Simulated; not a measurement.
# SnNH4+: an energy map over two coordinates

How does the energy of H4NSn, SMILES [NH2][SnH2+], charge +1 change over two coordinates at once? A grid of runs gives the map.

Computed with an electronic-structure code. Level: RKS r2SCAN-D4/def2-TZVP.

**1. Where the work starts**

SMILES `[NH2][SnH2+]`, 6 atoms, charge 1, spin multiplicity 1.

Atoms are counted from 1 here; the program's logs count them from 0.

Bond lengths: N1–Sn2 1.964 Å, N1–H3 1.027 Å, N1–H4 1.027 Å, Sn2–H5 1.700 Å, Sn2–H6 1.700 Å. Angles: Sn2–N1–H3 123.4°, Sn2–N1–H4 123.4°, H3–N1–H4 113.2°, N1–Sn2–H5 114.1°, N1–Sn2–H6 114.1°, H5–Sn2–H6 131.7°.

Geometry (Å):

```xyz
6
charge 1, multiplicity 1
N     0.0530   -1.0198    0.0912
Sn   -0.0485    0.9336   -0.0835
H     0.3652   -1.6397   -0.6658
H    -0.2007   -1.5247    0.9489
H     0.4272    1.5213   -1.6057
H    -0.5962    1.7293    1.3149
```

This geometry comes from a loose relaxation at PBE in a small basis, which is not shown.

**2. Relaxing the molecule**

Contents of input.yaml:

```yaml
crystal:
  periodic: [false, false, false]
  atoms:
    - { symbol: "N", position_ang: [0.053005, -1.019774, 0.091198] }
    - { symbol: Sn, position_ang: [-0.04852, 0.933648, -0.083496] }
    - { symbol: H, position_ang: [0.365221, -1.639732, -0.66584] }
    - { symbol: H, position_ang: [-0.200684, -1.52474, 0.948855] }
    - { symbol: H, position_ang: [0.427209, 1.521304, -1.605676] }
    - { symbol: H, position_ang: [-0.596241, 1.729294, 1.314948] }
total_charge: 1
basis:
  gaussian: { orbitals: def2-TZVP }
hamiltonian:
  xc: r2scan
  dispersion: d4
output:
  forces: true
relax:
  f_tol: 0.003
  max_steps: 120
```

Started as:

```
dft run input.yaml --threads 1 --pin off --max-ram 2560MiB --backend cpu --events-out ev --progress --plain --runs-dir out
```

The program printed, shortened:

```text
Warning: RAYON_NUM_THREADS=1 ignored (pool sized by the plan → 1); use --threads N
[...]
Functional definition: r2SCAN
[...]
719 factors; their error is unknown
[...]
mean field -7380.59783115 eV, -271.2319675457 hartree, gradient 2.6e-5 eV, S^2 0.000000; 0 other end points of the search recorded, 0 dependent functions left out
[...]
reference -7380.59784315 eV, -271.2319679870 hartree; 16, 16 occupied and 89, 89 virtual orbitals, 719 factors
relax step   1: F+E_penalty+E_count = -7380.61202271 eV  Δ(F+E_penalty+E_count) = +0.000e0 eV  max|allowed force component| = 5.918e-1 eV/Å  Δτ_max = 0.0000 Å  (26 SCF iters, accepted)
[...]
relax step   3: F+E_penalty+E_count = -7380.64611105 eV  Δ(F+E_penalty+E_count) = -3.069e-3 eV  max|allowed force component| = 9.369e-3 eV/Å  Δτ_max = 0.0111 Å  (31 SCF iters, accepted)
[...]
relax step   4: F+E_penalty+E_count = -7380.64612086 eV  Δ(F+E_penalty+E_count) = -9.813e-6 eV  max|allowed force component| = 2.938e-3 eV/Å  Δτ_max = 0.0017 Å  (32 SCF iters, accepted)
719 factors; their error is unknown
mean field -7380.63183248 eV, -271.2332170718 hartree, gradient 2.2e-5 eV, S^2 0.000000; 1 other end points of the search recorded, 0 dependent functions left out
[...]
reference -7380.63184432 eV, -271.2332175068 hartree; 16, 16 occupied and 89, 89 virtual orbitals, 719 factors
Total energy: -7380.64613270 eV, -271.2337425950 hartree
Atom 0 at     0.052125    -1.004361     0.089791 Å, force     0.000091     0.002938    -0.000172 eV/Å
Atom 1 at    -0.047630     0.915198    -0.081868 Å, force     0.000310    -0.001761     0.000233 eV/Å
Atom 2 at     0.359423    -1.614934    -0.655624 Å, force     0.000356    -0.000399    -0.000516 eV/Å
Atom 3 at    -0.197295    -1.501676     0.934387 Å, force    -0.000565    -0.000353     0.000491 eV/Å
Atom 4 at     0.420552     1.500524    -1.580824 Å, force    -0.000012    -0.000270    -0.000705 eV/Å
Atom 5 at    -0.587186     1.705250     1.294128 Å, force    -0.000179    -0.000156     0.000669 eV/Å
Dipole moment:     0.006750    -0.128508     0.011517 e Å
```

Run time: 23 s. Hardware: 1 thread of Arm Neoverse V1, shared host; peak memory 0.16 GiB.

Step by step:

| step | energy from step 1 (eV) | largest force component (eV/Å) |
| --- | --- | --- |
| 1 | 0.0000 | 0.5918 |
| 2 | -0.0310 | 0.2377 |
| 3 | -0.0341 | 0.0094 |
| 4 | -0.0341 | 0.0029 |

Bond lengths before and after, largest changes first:

| bond | before (Å) | after (Å) | change (Å) |
| --- | --- | --- | --- |
| N1–Sn2 | 1.964 | 1.930 | -0.034 |
| Sn2–H6 | 1.700 | 1.676 | -0.024 |
| Sn2–H5 | 1.700 | 1.676 | -0.024 |
| N1–H3 | 1.027 | 1.011 | -0.016 |
| N1–H4 | 1.027 | 1.011 | -0.016 |

**3. Setting up the map**

- umbrella angle at Sn2 (between each of its bonds and their common axis; 90 is planar): 13 values from 66 to 114 °
- change of the bonds Sn2–N1, Sn2–H5, Sn2–H6, all alike: 13 values from −0.194 to 0.299 Å

Nothing else is relaxed (all other coordinates rigid). Energies count from the relaxed molecule at the same level. Points are written as (first, second).

Below, 3 of the grid's runs; all are launched alike.

**4. The run at (66°, 0.299 Å)**

Contents of input.yaml:

```yaml
crystal:
  periodic: [false, false, false]
  atoms:
    - { symbol: "N", position_ang: [-0.796875, -1.180828, -0.195238] }
    - { symbol: Sn, position_ang: [-0.04763, 0.915198, -0.081868] }
    - { symbol: H, position_ang: [-0.705572, -1.761125, -1.01852] }
    - { symbol: H, position_ang: [-1.262325, -1.648108, 0.571496] }
    - { symbol: H, position_ang: [-0.300775, 1.482655, -1.956481] }
    - { symbol: H, position_ang: [-1.385637, 1.703049, 1.138496] }
total_charge: 1
basis:
  gaussian: { orbitals: def2-TZVP }
hamiltonian:
  xc: r2scan
  dispersion: d4
output:
  forces: true
```

Started as:

```
dft run input.yaml --threads 1 --pin off --max-ram 2560MiB --backend cpu --events-out ev --progress --plain --runs-dir out
```

The program printed, shortened:

```text
Warning: RAYON_NUM_THREADS=1 ignored (pool sized by the plan → 1); use --threads N
[...]
[... 1 set-up line as earlier in the session ...]
[...]
719 factors; their error is unknown
[...]
mean field -7378.53111708 eV, -271.1560172047 hartree, gradient 1.8e-5 eV, S^2 0.000000; 1 other end points of the search recorded, 0 dependent functions left out
[...]
reference -7378.53112977 eV, -271.1560176710 hartree; 16, 16 occupied and 89, 89 virtual orbitals, 719 factors
Total energy: -7378.54593723 eV, -271.1565618350 hartree
Atom 0 at    -0.796875    -1.180828    -0.195238 Å, force     0.417474     3.261600    -0.085441 eV/Å
Atom 1 at    -0.047630     0.915198    -0.081868 Å, force    -3.420720    -1.550036    -1.088901 eV/Å
Atom 2 at    -0.705572    -1.761125    -1.018520 Å, force     0.396093    -0.149418    -0.049624 eV/Å
Atom 3 at    -1.262325    -1.648108     0.571496 Å, force     0.272196    -0.124223     0.303003 eV/Å
Atom 4 at    -0.300775     1.482655    -1.956481 Å, force     0.685111    -0.620949     1.836411 eV/Å
Atom 5 at    -1.385637     1.703049     1.138496 Å, force     1.649846    -0.816974    -0.915448 eV/Å
Dipole moment:    -0.024202    -0.184339     0.004685 e Å
```

Wall time 5.4 s (1 thread of Arm Neoverse V1, shared host); peak memory 0.12 GiB.

Energy on the map's scale: 203 kJ/mol.

**5. Point (90°, 0.012 Å)**

Contents of input.yaml:

```yaml
crystal:
  periodic: [false, false, false]
  atoms:
    - { symbol: "N", position_ang: [0.052705, -1.016301, 0.090844] }
    - { symbol: Sn, position_ang: [-0.04763, 0.915198, -0.081868] }
    - { symbol: H, position_ang: [0.359991, -1.626874, -0.654575] }
    - { symbol: H, position_ang: [-0.196727, -1.513617, 0.935436] }
    - { symbol: H, position_ang: [0.423869, 1.504712, -1.591569] }
    - { symbol: H, position_ang: [-0.591085, 1.710904, 1.303968] }
total_charge: 1
basis:
  gaussian: { orbitals: def2-TZVP }
hamiltonian:
  xc: r2scan
  dispersion: d4
output:
  forces: true
```

Started as:

```
dft run input.yaml --threads 1 --pin off --max-ram 2560MiB --backend cpu --events-out ev --progress --plain --runs-dir out
```

The program printed, shortened:

```text
Warning: RAYON_NUM_THREADS=1 ignored (pool sized by the plan → 1); use --threads N
[...]
[... 1 set-up line as earlier in the session ...]
[...]
719 factors; their error is unknown
[...]
mean field -7380.62775942 eV, -271.2330673893 hartree, gradient 2.5e-5 eV, S^2 0.000000; 0 other end points of the search recorded, 0 dependent functions left out
[...]
reference -7380.62777130 eV, -271.2330678261 hartree; 16, 16 occupied and 89, 89 virtual orbitals, 719 factors
Total energy: -7380.64202565 eV, -271.2335916640 hartree
Atom 0 at     0.052705    -1.016301     0.090844 Å, force    -0.015274     0.297972    -0.026539 eV/Å
Atom 1 at    -0.047630     0.915198    -0.081868 Å, force     0.009324    -0.177389     0.015889 eV/Å
Atom 2 at     0.359991    -1.626874    -0.654575 Å, force     0.002679     0.013357    -0.010503 eV/Å
Atom 3 at    -0.196727    -1.513617     0.935436 Å, force    -0.004326     0.014658     0.007898 eV/Å
Atom 4 at     0.423869     1.504712    -1.591569 Å, force    -0.048460    -0.063723     0.155276 eV/Å
Atom 5 at    -0.591085     1.710904     1.303968 Å, force     0.056057    -0.084874    -0.142021 eV/Å
Dipole moment:     0.006402    -0.121717     0.010911 e Å
```

Run time: 4.3 s. Hardware: 1 thread of Arm Neoverse V1, shared host; peak memory 0.12 GiB.

Energy on the map's scale: 0.40 kJ/mol.

**6. Point (114°, 0.053 Å)**

Contents of input.yaml:

```yaml
crystal:
  periodic: [false, false, false]
  atoms:
    - { symbol: "N", position_ang: [0.80611, -0.823659, 0.341212] }
    - { symbol: Sn, position_ang: [-0.04763, 0.915198, -0.081868] }
    - { symbol: H, position_ang: [1.324425, -1.368723, -0.334901] }
    - { symbol: H, position_ang: [0.767647, -1.255233, 1.255072] }
    - { symbol: H, position_ang: [1.056379, 1.521683, -1.266125] }
    - { symbol: H, position_ang: [0.10665, 1.714625, 1.443333] }
total_charge: 1
basis:
  gaussian: { orbitals: def2-TZVP }
hamiltonian:
  xc: r2scan
  dispersion: d4
output:
  forces: true
```

Started as:

```
dft run input.yaml --threads 1 --pin off --max-ram 2560MiB --backend cpu --events-out ev --progress --plain --runs-dir out
```

The program printed, shortened:

```text
Warning: RAYON_NUM_THREADS=1 ignored (pool sized by the plan → 1); use --threads N
[...]
[... 1 set-up line as earlier in the session ...]
[...]
719 factors; their error is unknown
[...]
mean field -7379.72992762 eV, -271.2000726793 hartree, gradient 2.4e-5 eV, S^2 0.000000; 0 other end points of the search recorded, 0 dependent functions left out
[...]
reference -7379.72993968 eV, -271.2000731226 hartree; 16, 16 occupied and 89, 89 virtual orbitals, 719 factors
Total energy: -7379.74429732 eV, -271.2006007560 hartree
Atom 0 at     0.806110    -0.823659     0.341212 Å, force    -0.038163     0.677213    -0.061962 eV/Å
Atom 1 at    -0.047630     0.915198    -0.081868 Å, force     2.095867     0.095916     0.728063 eV/Å
Atom 2 at     1.324425    -1.368723    -0.334901 Å, force    -0.190082    -0.245522    -0.121878 eV/Å
Atom 3 at     0.767647    -1.255233     1.255072 Å, force    -0.235834    -0.236495     0.007173 eV/Å
Atom 4 at     1.056379     1.521683    -1.266125 Å, force    -0.798209    -0.149208    -0.326508 eV/Å
Atom 5 at     0.106650     1.714625     1.443333 Å, force    -0.833580    -0.141904    -0.224889 eV/Å
Dipole moment:    -0.006127    -0.237709     0.014743 e Å
```

It took 4.2 s on 1 thread of Arm Neoverse V1, shared host; peak memory 0.12 GiB.

That is 87 kJ/mol from the zero.

**7. The map**

91 points were computed, 78 more follow by symmetry. Energies in kJ/mol, from the relaxed molecule at the same level:

```
change of the bonds Sn2–N1, Sn2–H5, Sn2–H6, all alike (Å) ↓, umbrella angle at Sn2 (between each of its bonds and their common axis; 90 is planar) (°) →   66   70   74   78   82   86   90   94   98  102  106  110  114
                                                                                                                                                   0.299  203  190  179  171  165  162  161  162  165  171  179  190  203
                                                                                                                                                   0.258  175  160  148  139  132  128  127  128  132  139  148  160  175
                                                                                                                                                   0.217  150  133  120  109  101   97   95   97  101  109  120  133  150
                                                                                                                                                   0.176  127  109   94   82   73   68   66   68   73   82   94  109  127
                                                                                                                                                   0.135  109   89   72   59   49   43   42   43   49   59   72   89  109
                                                                                                                                                   0.094   95   73   55   40   30   24   21   24   30   40   55   73   95
                                                                                                                                                   0.053   87   63   44   28   16   10    7   10   16   28   44   63   87
                                                                                                                                                   0.012   87   61   40   23   10    3    0    3   10   23   40   61   87
                                                                                                                                                  −0.029   95   68   45   26   13    5    2    5   13   26   45   68   95
                                                                                                                                                  −0.070  115   85   61   41   27   18   15   18   27   41   61   85  115
                                                                                                                                                  −0.112  149  117   90   69   54   45   42   45   54   69   90  117  149
                                                                                                                                                  −0.153  198  164  135  113   97   87   84   87   97  113  135  164  198
                                                                                                                                                  −0.194  265  229  199  175  158  147  144  147  158  175  199  229  265
```

On the same grid, largest force on an atom (eV/Å):

```csv
"change of the bonds Sn2–N1, Sn2–H5, Sn2–H6, all alike (Å) ↓, umbrella angle at Sn2 (between each of its bonds and their common axis; 90 is planar) (°) →",66,70,74,78,82,86,90,94,98,102,106,110,114
0.299,3.9,3.6,3.5,3.5,3.6,3.6,3.6,3.6,3.6,3.5,3.5,3.6,3.9
0.258,3.8,3.5,3.3,3.3,3.4,3.4,3.4,3.4,3.4,3.3,3.3,3.5,3.8
0.217,3.7,3.4,3.0,3.1,3.2,3.2,3.2,3.2,3.2,3.1,3.0,3.4,3.7
0.176,3.5,3.2,2.9,2.8,2.8,2.9,2.9,2.9,2.8,2.8,2.9,3.2,3.5
0.135,3.2,2.9,2.6,2.3,2.4,2.4,2.4,2.4,2.4,2.3,2.6,2.9,3.2
0.094,2.7,2.6,2.3,1.9,1.8,1.9,1.9,1.9,1.8,1.9,2.3,2.6,2.7
0.053,2.2,2.1,1.9,1.6,1.2,1.2,1.2,1.2,1.2,1.6,1.9,2.1,2.2
0.012,1.6,1.6,1.4,1.2,0.8,0.5,0.3,0.5,0.8,1.2,1.4,1.6,1.6
−0.029,1.4,1.2,1.1,1.0,0.9,0.8,0.8,0.8,0.9,1.0,1.1,1.2,1.4
−0.070,2.8,2.6,2.4,2.3,2.2,2.2,2.1,2.2,2.2,2.3,2.4,2.6,2.8
−0.112,4.5,4.3,4.1,4.0,3.9,3.8,3.8,3.8,3.9,4.0,4.1,4.3,4.5
−0.153,6.6,6.3,6.1,6.0,5.9,5.8,5.8,5.8,5.9,6.0,6.1,6.3,6.6
−0.194,9.0,8.8,8.6,8.4,8.3,8.2,8.2,8.2,8.3,8.4,8.6,8.8,9.0
```

**8. Summary of results**

| quantity | value |
| --- | --- |
| lowest point | (90°, 0.012 Å), 0.40 kJ/mol |
| highest computed point | (66°, −0.194 Å), 265 kJ/mol above the lowest |
| largest force on an atom (eV/Å) | 0.3 at (90°, 0.012 Å) to 9.0 at (66°, −0.194 Å); 0.3 at the lowest point |
| time for the whole task | 7.5 min on 1 thread, shared host |

What this shows: The lowest computed point is at (90°, 0.012 Å), 0.40 kJ/mol from the relaxed molecule at the same level. The grid is coarse, so the true minimum lies between grid points and may sit elsewhere than the lowest one. No other kind of well shows on this grid. The highest computed point, (66°, −0.194 Å), lies 265 kJ/mol above the lowest. Round the minimum the two coordinates are nearly uncoupled.
